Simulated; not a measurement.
# TaCuN2: the cost of one run

Method: DFT PBE+U (U = 7 eV, J = 0.5 eV on Cu d, Ta d), plane waves, PAW, no spin–orbit coupling unless a run says so.

## Step 1: The system as given

The structure is trigonal, space group R-3m (No. 166). The conventional cell has a = 3.136 Å, b = 3.136 Å, c = 17.438 Å, α = 90.00°, β = 90.00°, γ = 120.00°. Ta (site symmetry -3m) has 6 N at 1.99 Å as nearest neighbours. Cu (site symmetry -3m) has 2 N at 2.08 Å as nearest neighbours. N (site symmetry 3m) is surrounded by 3 Ta at 1.99 Å and 1 Cu at 2.08 Å.

As a file:

```cif
data_structure
_symmetry_space_group_name_H-M 'R-3m:H'
_symmetry_Int_Tables_number 166
_cell_length_a 3.1360
_cell_length_b 3.1360
_cell_length_c 17.4380
_cell_angle_alpha 90.000
_cell_angle_beta 90.000
_cell_angle_gamma 120.000
_cell_volume 148.52
loop_
_atom_site_label
_atom_site_type_symbol
_atom_site_symmetry_multiplicity
_atom_site_Wyckoff_symbol
_atom_site_fract_x
_atom_site_fract_y
_atom_site_fract_z
_atom_site_occupancy
Ta1 Ta 3 b 0.33333 0.66667 0.16667 1
Cu1 Cu 3 a 0.00000 0.00000 0.00000 1
N1 N 6 c 0.00000 0.00000 0.11900 1
```

Magnetic order typed: antiferromagnetic, doubled cell 1/2 1/2 1/2.

## Step 2: From atoms, symmetry kept, no search

Contents of input.yaml:

```yaml
crystal:
  lattice:
    - [1.56800068, -0.90528561, 11.6253381]
    - [-1.56800068, -0.90528561, 11.6253381]
    - [0.0, -3.62114246, 11.6253381]
  atoms:
    - { symbol: Ta, position: [0.5, 0.5, 0.75], spin: 1.0 }
    - { symbol: Cu, position: [0.0, 0.0, 0.0], spin: 1.0 }
    - { symbol: "N", position: [0.119, 0.119, 0.9405] }
    - { symbol: "N", position: [0.881, 0.881, 0.5595] }
    - { symbol: Ta, position: [0.5, 0.5, 0.25], spin: -1.0 }
    - { symbol: Cu, position: [0.0, 0.0, 0.5], spin: -1.0 }
    - { symbol: "N", position: [0.119, 0.119, 0.4405] }
    - { symbol: "N", position: [0.881, 0.881, 0.0595] }
basis:
  ecutwfc: 420
  ecutrho_ratio: 4
kpoints:
  mp_grid: { grid: [7, 7, 7] }
hamiltonian:
  xc: pbe
  hubbard:
    sites:
      - { site: 0, l: d, u: 7.0, j: 0.5 }
      - { site: 1, l: d, u: 7.0, j: 0.5 }
      - { site: 4, l: d, u: 7.0, j: 0.5 }
      - { site: 5, l: d, u: 7.0, j: 0.5 }
scf:
  occupations: { method: gaussian, width: 0.05 }
  lower_state_search: "off"
  max_iter: 150
output:
  forces: true
  stress: true
  eigenvalues: true
  populations: true
  hubbard:
    sites:
      - { site: 0, l: d }
      - { site: 1, l: d }
      - { site: 4, l: d }
      - { site: 5, l: d }
magnetization:
  spin_polarized: true
```

On the command line:

```
$ dft run input.yaml --threads 4 --pin off --max-ram 6144MiB --backend cpu --events-out ev --progress --plain --runs-dir out
```

**Question.** How long does this run take on 4 threads of Arm Neoverse V1, shared host, and how much memory does it need?

About 16 s, with a peak of 0.74 GiB.
